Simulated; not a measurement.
# ZrSn3O8: the cell at several levels of theory

Cell and atoms of ZrSn3O8 built on the cubic fluorite host prototype are relaxed in turn with PBE, r2SCAN and PBEsol. This is a trial cell built on a prototype, not taken from a measured structure, and it needn't be the compound's ground state.

Code: an electronic-structure code. PAW datasets, plane waves, zero pressure. Spin-unpolarised throughout. Whether this structure exists isn't addressed.

## 1. The structure to begin with

This is the cell as the run starts from it, not yet at rest; its lengths are not the crystal's.

It is orthorhombic, Cmmm (No. 65); a = 6.593 Å, b = 9.323 Å, c = 3.296 Å in the conventional setting, 8.44 Å³ an atom. Around Sn lie 8 O at 2.02 Å; around O lie 2 Sn at 2.02 Å and 2 Zr at 2.02 Å; around O lie 4 Sn at 2.02 Å; around O lie 1 Zr at 2.02 Å and 3 Sn at 2.02 Å.

Structure file:

```
Sn O Zr
1.0
     3.29626   -4.66161    0.00000
     3.29626    4.66161    0.00000
     0.00000    0.00000    3.29626
Sn O Zr
3 8 1
Direct
  0.00000 0.00000 0.00000
  0.50000 0.00000 0.50000
  0.00000 0.50000 0.50000
  0.37500 0.62500 0.50000
  0.12500 0.87500 0.50000
  0.87500 0.62500 0.00000
  0.62500 0.87500 0.00000
  0.37500 0.12500 0.00000
  0.12500 0.37500 0.00000
  0.87500 0.12500 0.50000
  0.62500 0.37500 0.50000
  0.50000 0.50000 0.00000
```

## 2. Relaxing with PBE

input.yaml reads:

```yaml
crystal:
  lattice:
    - [3.29625556, -4.66160931, 0.0]
    - [3.29625556, 4.66160931, 0.0]
    - [0.0, 0.0, 3.29625556]
  atoms:
    - { symbol: Sn, position: [0.0, 0.0, 0.0] }
    - { symbol: O, position: [0.375, 0.625, 0.5] }
    - { symbol: O, position: [0.125, 0.875, 0.5] }
    - { symbol: Sn, position: [0.5, 0.0, 0.5] }
    - { symbol: O, position: [0.875, 0.625, 0.0] }
    - { symbol: O, position: [0.625, 0.875, 0.0] }
    - { symbol: Sn, position: [0.0, 0.5, 0.5] }
    - { symbol: O, position: [0.375, 0.125, 0.0] }
    - { symbol: O, position: [0.125, 0.375, 0.0] }
    - { symbol: Zr, position: [0.5, 0.5, 0.0] }
    - { symbol: O, position: [0.875, 0.125, 0.5] }
    - { symbol: O, position: [0.625, 0.375, 0.5] }
kpoints:
  mp_grid: { grid: [4, 4, 8] }
hamiltonian:
  xc: pbe
scf:
  occupations: { method: fermi_dirac, width: 0.02 }
relax:
  f_tol: 0.005
  cell: {}
```

What it wrote:

```text
Engine: dft, x86_64-unknown-linux-gnu
Pseudopotentials: kind: paw
Pseudopotential: Sn, paw, valence charge 14, recommended cutoff 420 eV (normal), Sn.paw
Pseudopotential: O, paw, valence charge 6, recommended cutoff 420 eV (normal), O.paw
Pseudopotential: Zr, paw, valence charge 12, recommended cutoff 420 eV (normal), Zr.paw
Functional definition: PBE
  parameter kappa = 0.804
  parameter beta = 0.06672455060314922
  exchange = pbe_x(kappa = kappa, mu = beta*pi^2/3)
  correlation = pbe_c(beta = beta)
Crystal: 12 atoms, lattice volume = 101.300 Å³
Basis set: ecut = 420 eV, 1951 PW (Γ), exchange–correlation on 80×80×48 points (8 copies of the dense FFT grid, shifted against one another)
Bands: 63, of which v1, the nominal top of the filled ones, is band 51 counted from 1 (50 counted from 0)
Symmetry: 8 space group operations
Space group: Cmmm (ITA 65), of the structure as read, at distance tolerance 4.7e-5 Å
k-points: 35 of 128
Non-local potential: Sn, projectors of the file, l = 0: 2, l = 1: 2, l = 2: 2, l = 3: 2
Non-local potential: O, projectors of the file, l = 0: 2, l = 1: 2, l = 2: 1
Non-local potential: Zr, projectors of the file, l = 0: 3, l = 1: 2, l = 2: 2, l = 3: 2
PAW form: soft (Blöchl's): semilocal exchange-correlation on the pseudo side does not see the compensation charge
PAW one-centre angular grid: Sn, 590 points (default); XC on 64 Gauss nodes
PAW one-centre angular grid: O, 110 points (default); XC on 64 Gauss nodes
PAW one-centre angular grid: Zr, 590 points (default); XC on 64 Gauss nodes
Initial density: superposition of atomic densities (neutral atoms: chi_scale 0, normalization atom), corrected by the library's trained network
Initial wavefunctions: pseudopotential atomic-orbital guess
Functional: x = pbe(κ = 0.804, μ = 0.2195149727645171), c = pbe(β = 0.06672455060314922)
SCF iter   1: F=—  HF=-26788.891490 eV  |F-HF|=—  |Δ(HF+E_count)|=         —  Δρ=8.14e-3  dr2=6.46e-2  ethr=1.77e-3  ⟨swp⟩=6.1  Hψ=9275  notcnv=0  defer=15
preconditioner: auto → Resta (q_TF=auto, 2.731 Å⁻¹)  ε∞=4.3  [insulator: Δε(μ)=2.333 eV  Ē_g=20.391 eV  σ=0.020 eV  W_gap=1.00  n_scr=36 (ndim 8)  ℏωp=36.9 eV  f_vac=0.016  D(μ)=0.00/eV (n_scr^D=0)  ε∞_Penn≈4.3]
SCF iter   2: F=—  HF=-26788.871106 eV  |F-HF|=—  |Δ(HF+E_count)|=   2.04e-2  Δρ=3.49e-3  dr2=1.11e-2  ethr=6.34e-5  ⟨swp⟩=3.4  Hψ=4312  notcnv=0  defer=191
SCF iter   3: F=—  HF=-26788.868663 eV  |F-HF|=—  |Δ(HF+E_count)|=   2.44e-3  Δρ=9.42e-4  dr2=9.11e-4  ethr=1.09e-5  ⟨swp⟩=2.0  Hψ=3543  notcnv=0  defer=191
SCF iter   4: F=—  HF=-26788.868705 eV  |F-HF|=—  |Δ(HF+E_count)|=   4.19e-5  Δρ=2.85e-4  dr2=5.88e-5  ethr=8.93e-7  ⟨swp⟩=2.4  Hψ=3370  notcnv=0  defer=191
SCF iter   5: F=—  HF=-26788.869051 eV  |F-HF|=—  |Δ(HF+E_count)|=   3.45e-4  Δρ=1.41e-4  dr2=1.54e-5  ethr=5.77e-8  ⟨swp⟩=2.1  Hψ=3628  notcnv=0  defer=191
SCF iter   6: F=—  HF=-26788.869051 eV  |F-HF|=—  |Δ(HF+E_count)|=   2.00e-7  Δρ=3.86e-5  dr2=1.24e-6  ethr=1.51e-8  ⟨swp⟩=2.0  Hψ=3034  notcnv=0  defer=191
SCF iter   7: F=-26788.869052 eV  HF=-26788.869052 eV  |F-HF|=1.11e-7  |Δ(HF+E_count)|=   9.91e-7  Δρ=8.72e-6  dr2=9.73e-8  ethr=9.80e-11  ⟨swp⟩=4.0  Hψ=9307  notcnv=0
SCF 1 converged in 7 iterations: F = -26788.869052 eV  dr2 = 9.73e-8
relax step   1: F+E_penalty+E_count = -26788.86905199 eV  Δ(F+E_penalty+E_count) = +0.000e0 eV  max|allowed force component| = 5.432e-1 eV/Å  Δτ_max = 0.0000 Å  P = +114.395 GPa  Ω = 101.300 Å³  (7 SCF iters, dr2 threshold 1.00e-7 eV, accepted)
[... from here on, the SCF cycles and remarks between the steps are left out ...]
relax step   2: F+E_penalty+E_count = -26795.84034235 eV  Δ(F+E_penalty+E_count) = -6.971e0 eV  max|allowed force component| = 5.932e-2 eV/Å  Δτ_max = 0.0098 Å  P = +40.669 GPa  Ω = 116.631 Å³  energy of the carried Pulay correction = -1.047e-1 eV  (9 SCF iters, dr2 threshold 1.20e-6 eV, accepted)
relax step   3: F+E_penalty+E_count = -26797.39419487 eV  Δ(F+E_penalty+E_count) = -1.554e0 eV  max|allowed force component| = 5.808e-2 eV/Å  Δτ_max = 0.0063 Å  P = +10.033 GPa  Ω = 127.259 Å³  energy of the carried Pulay correction = -1.691e-1 eV  (8 SCF iters, dr2 threshold 1.20e-6 eV, accepted)
relax step   4: F+E_penalty+E_count = -26797.50845400 eV  Δ(F+E_penalty+E_count) = -1.143e-1 eV  max|allowed force component| = 5.248e-2 eV/Å  Δτ_max = 0.0030 Å  P = +1.329 GPa  Ω = 131.185 Å³  energy of the carried Pulay correction = -1.914e-1 eV  (8 SCF iters, dr2 threshold 1.20e-6 eV, accepted)
relax step   5: F+E_penalty+E_count = -26797.50958284 eV  Δ(F+E_penalty+E_count) = -1.129e-3 eV  max|allowed force component| = 1.415e-2 eV/Å  Δτ_max = 0.0024 Å  P = +0.002 GPa  Ω = 131.839 Å³  energy of the carried Pulay correction = -1.950e-1 eV  (6 SCF iters, dr2 threshold 1.20e-6 eV, accepted)
relax step   6: F+E_penalty+E_count = -26797.50994201 eV  Δ(F+E_penalty+E_count) = -3.592e-4 eV  max|allowed force component| = 1.547e-2 eV/Å  Δτ_max = 0.0008 Å  P = +0.002 GPa  Ω = 131.837 Å³  energy of the carried Pulay correction = -1.950e-1 eV  (5 SCF iters, dr2 threshold 1.72e-7 eV, accepted)
relax step   7: F+E_penalty+E_count = -26797.50997751 eV  Δ(F+E_penalty+E_count) = -3.551e-5 eV  max|allowed force component| = 2.570e-3 eV/Å  Δτ_max = 0.0011 Å  P = -0.000 GPa  Ω = 131.839 Å³  energy of the carried Pulay correction = -1.950e-1 eV  (5 SCF iters, dr2 threshold 1.49e-8 eV, accepted)
relax step   8: F+E_penalty+E_count = -26798.21038681 eV  Δ(F+E_penalty+E_count) = -7.004e-1 eV  max|allowed force component| = 2.997e-2 eV/Å  Δτ_max = 0.0000 Å  P = +6.297 GPa  Ω = 131.839 Å³  stress off target by 6.71e0 GPa  SCF on the basis re-selected at this cell (its energy is not comparable with the rows above)  (9 SCF iters)
relax step   9: F+E_penalty+E_count = -26798.26484906 eV  Δ(F+E_penalty+E_count) = -5.446e-2 eV  max|allowed force component| = 4.899e-3 eV/Å  Δτ_max = 0.0041 Å  P = +1.120 GPa  Ω = 135.053 Å³  energy of the carried Pulay correction = -2.066e-2 eV  (7 SCF iters, dr2 threshold 1.20e-6 eV, accepted)
relax step  10: F+E_penalty+E_count = -26798.26184813 eV  Δ(F+E_penalty+E_count) = +3.001e-3 eV  max|allowed force component| = 1.931e-2 eV/Å  Δτ_max = 0.0011 Å  P = -0.175 GPa  Ω = 135.921 Å³  energy of the carried Pulay correction = -2.684e-2 eV  (6 SCF iters, dr2 threshold 1.20e-6 eV, accepted)
relax step  11: F+E_penalty+E_count = -26798.26266216 eV  Δ(F+E_penalty+E_count) = -8.140e-4 eV  max|allowed force component| = 4.330e-3 eV/Å  Δτ_max = 0.0011 Å  P = -0.036 GPa  Ω = 135.842 Å³  energy of the carried Pulay correction = -2.627e-2 eV  (4 SCF iters, dr2 threshold 2.51e-7 eV, accepted)
relax step  12: F+E_penalty+E_count = -26798.26283152 eV  Δ(F+E_penalty+E_count) = -1.694e-4 eV  max|allowed force component| = 1.123e-3 eV/Å  Δτ_max = 0.0003 Å  P = -0.005 GPa  Ω = 135.825 Å³  energy of the carried Pulay correction = -2.615e-2 eV  (6 SCF iters, dr2 threshold 1.45e-8 eV, accepted)
relax step  13: F+E_penalty+E_count = -26798.29009508 eV  Δ(F+E_penalty+E_count) = -2.726e-2 eV  max|allowed force component| = 7.767e-4 eV/Å  Δτ_max = 0.0000 Å  P = +0.040 GPa  Ω = 135.825 Å³  stress off target by 1.51e-1 GPa  SCF on the basis re-selected at this cell (its energy is not comparable with the rows above)  (7 SCF iters)
relax step  14: F+E_penalty+E_count = -26798.29007767 eV  Δ(F+E_penalty+E_count) = +1.740e-5 eV  max|allowed force component| = 1.211e-3 eV/Å  Δτ_max = 0.0005 Å  P = +0.006 GPa  Ω = 135.861 Å³  energy of the carried Pulay correction = -1.965e-4 eV  (6 SCF iters, dr2 threshold 5.71e-8 eV, accepted)
relax step  15: F+E_penalty+E_count = -26798.29047570 eV  Δ(F+E_penalty+E_count) = -3.980e-4 eV  max|allowed force component| = 1.280e-3 eV/Å  Δτ_max = 0.0000 Å  P = +0.007 GPa  Ω = 135.861 Å³  stress off target by 3.80e-2 GPa  SCF on the basis re-selected at this cell (its energy is not comparable with the rows above)  (6 SCF iters)
basis re-selected at this cell: Δ(F+E_penalty+E_count) = -3.980e-4 eV, ΔP = +0.001 GPa vs the last step (what re-selecting the basis moved, of the pressure what is left beyond the Pulay correction that the steps carried, after the strain that the cell walked since its last selection, with what the two solves' SCF thresholds leave and, on support functions, any second-order correction that the steps lacked; it is no measure of the basis error at this ecutwfc). This SCF's stress stands 3.80e-2 GPa from its target on what of the cell is left free (relax.cell.stress_tol is 5.00e-2 GPa) and its largest allowed force component is 1.28e-3 eV/Å (relax.f_tol is 5.00e-3 eV/Å): within both
SCF converged after 6 iterations
Free energy (F): -26798.290476 eV
Harris-Foulkes:  -26798.290476 eV  (|F-HF|=6.18e-11)
Internal energy: -26798.290476 eV  (E = F + TS)
E sigma→0 (E₀):  -26798.290476 eV
Fermi energy:    11.575973 eV
--- Per-component energies (eV) ---
  E_band       = -147.037205
  E_kinetic    = 2306.115831
  E_local      = -4865.117208  (includes V_loc(G=0)·N_el)
  E_nonlocal   = 371.438439
  E_hartree    = 2374.490486
  E_xc         = -1893.266924
  E_vxc        = -1227.414787  (∫ρ·V_xc dr)
  E_paw        = -16658.955500  (= ΣΔE_a)
  E_vpaw       = -1481.060011  (= ΣTr[D̂ρ^β])
  E_aug_tail   = 0.019476  (compensation charges beyond the density's cutoff)
  E_ewald      = -8433.015075
  E_smearing   = -0.000000  (= −TS)
  E_closure    = 0.000000  (closes the sum)
  Σ components = -26798.290476   (vs F -26798.290476, Δ=0.00e0)
--- Forces (eV/Å), atoms counted from 1 ---
  atom   1  Sn    -0.00000000     0.00000000     0.00000000
  atom   2  O      0.00000000     0.00127969     0.00000000
  atom   3  O      0.00000000     0.00090205     0.00000000
  atom   4  Sn     0.00000000    -0.00000000     0.00000000
  atom   5  O     -0.00030080     0.00030906     0.00000000
  atom   6  O     -0.00030080    -0.00030906     0.00000000
  atom   7  Sn     0.00000000     0.00000000     0.00000000
  atom   8  O      0.00030080     0.00030906     0.00000000
  atom   9  O      0.00030080    -0.00030906     0.00000000
  atom  10  Zr     0.00000000     0.00000000     0.00000000
  atom  11  O      0.00000000    -0.00090205     0.00000000
  atom  12  O      0.00000000    -0.00127969     0.00000000
  max |Σ_I F_I| component: 6.51e-19 eV/Å
--- Stress (GPa, compression-positive) ---
        0.038038       0.000000       0.000000
        0.000000       0.000742       0.000000
        0.000000       0.000000      -0.017763
  P = ⅓ Tr σ = 0.0070 GPa (0.070 kbar)
--- Band table (eV; the first three rows and the last of 35) ---
  k-point 0: bands = ["-37.0085", "-15.1562", "-15.1158", "-14.9361", "-9.8454", "-9.6704", "-9.6545", "-9.3836", "-9.3836", "-9.3738", "-9.3576", "-9.3335", "-9.3267", "-9.3130", "-9.2728", "-9.2606", "-9.2568", "-9.2441", "-9.2308", "-7.8908", "-6.3559", "-5.8582", "-5.7739", "-5.6718", "-5.5340", "-4.6951", "-4.5102", "3.4173", "5.3754", "6.1499", "6.3271", "7.0338", "7.1448", "7.3876", "7.4937", "7.5187", "7.7454", "7.9513", "8.3761", "8.5342", "8.6999", "8.7281", "8.8210", "8.8984", "9.0084", "10.1666", "10.2304", "10.2745", "10.7561", "10.8481", "11.0981", "11.9663", "13.9168", "15.3726", "15.6778", "16.2047", "18.0847", "18.2205", "18.4130", "18.4249", "18.8392", "19.1225", "19.1889"]
[... 3 lines left out ...]
--- Relaxed structure (12 steps of the walk, 12 accepted, 3 SCFs on fresh bases) ---
  F+E_penalty+E_count = -26798.29047570 eV   max|allowed force component| = 1.280e-3 eV/Å   (the final SCF, on the basis selected at the relaxed cell)
  cell:  # Å, volume = 135.8615 Å³
    - [3.6911050156200265, -5.140522283948697, 0.0]
    - [3.6911050156200265, 5.140522283948697, 0.0]
    - [0.0, 0.0, 3.5801615460648577]
  atoms:
    - { symbol: Sn, position: [-3.143830125634803e-20, -3.434556487601607e-20, 0.0] }
    - { symbol: O, position: [0.37487172755468623, 0.6251282724453138, 0.5] }
    - { symbol: O, position: [0.1257632662362883, 0.8742367337637117, 0.5] }
    - { symbol: Sn, position: [0.5, 0.0, 0.5] }
    - { symbol: O, position: [0.8743684354083725, 0.6253733019033825, 0.0] }
    - { symbol: O, position: [0.6253733019033825, 0.8743684354083725, 0.0] }
    - { symbol: Sn, position: [0.0, 0.5, 0.5] }
    - { symbol: O, position: [0.3746266980966178, 0.12563156459162778, 0.0] }
    - { symbol: O, position: [0.12563156459162778, 0.3746266980966178, 0.0] }
    - { symbol: Zr, position: [0.5, 0.5, 0.0] }
    - { symbol: O, position: [0.8742367337637117, 0.1257632662362883, 0.5] }
    - { symbol: O, position: [0.6251282724453138, 0.37487172755468623, 0.5] }
```

It took 34 s on 1 × NVIDIA H100 80GB HBM3 with 2 threads of AMD EPYC 7R13 (Zen 3), shared host; peak host memory 1.2 GiB.

The steps:

| step | energy change (meV/atom) | largest force (eV/Å) | pressure (GPa) | volume (Å³/atom) |
| --- | --- | --- | --- | --- |
| 1 | 0.0 | 0.5432 | 114.39 | 8.442 |
| 2 | -580.9 | 0.0593 | 40.67 | 9.719 |
| 3 | -710.4 | 0.0581 | 10.03 | 10.605 |
| 4 | -720.0 | 0.0525 | 1.33 | 10.932 |
| 5 | -720.0 | 0.0142 | 0.00 | 10.987 |
| 6 | -720.1 | 0.0155 | 0.00 | 10.986 |
| 7 | -720.1 | 0.0026 | 0.00 | 10.987 |
| 8 | -778.4 | 0.0300 | 6.30 | 10.987 |
| 9 | -783.0 | 0.0049 | 1.12 | 11.254 |
| 10 | -782.7 | 0.0193 | -0.17 | 11.327 |
| 11 | -782.8 | 0.0043 | -0.04 | 11.320 |
| 12 | -782.8 | 0.0011 | 0.00 | 11.319 |
| 13 | -785.1 | 0.0008 | 0.04 | 11.319 |
| 14 | -785.1 | 0.0012 | 0.01 | 11.322 |
| 15 | -785.1 | 0.0013 | 0.01 | 11.322 |

Steps 8, 13 solve the same cell on a plane-wave basis chosen anew, so the energy can jump there without a move.

The table lists every geometry solved, with passes on a fresh basis, whose energies don't compare exactly with the rows above.

|  | before | after | change |
| --- | --- | --- | --- |
| a (Å) | 6.593 | 7.382 | +11.98 % |
| b (Å) | 9.323 | 10.281 | +10.27 % |
| c (Å) | 3.296 | 3.580 | +8.61 % |
| volume (Å³/atom) | 8.442 | 11.322 | +34.12 % |
| shortest distance (Å) | 2.019 | 2.204 | +9.21 % |
| space group | Cmmm | Cmmm | same |

(Part 1 of 3 ends here.)
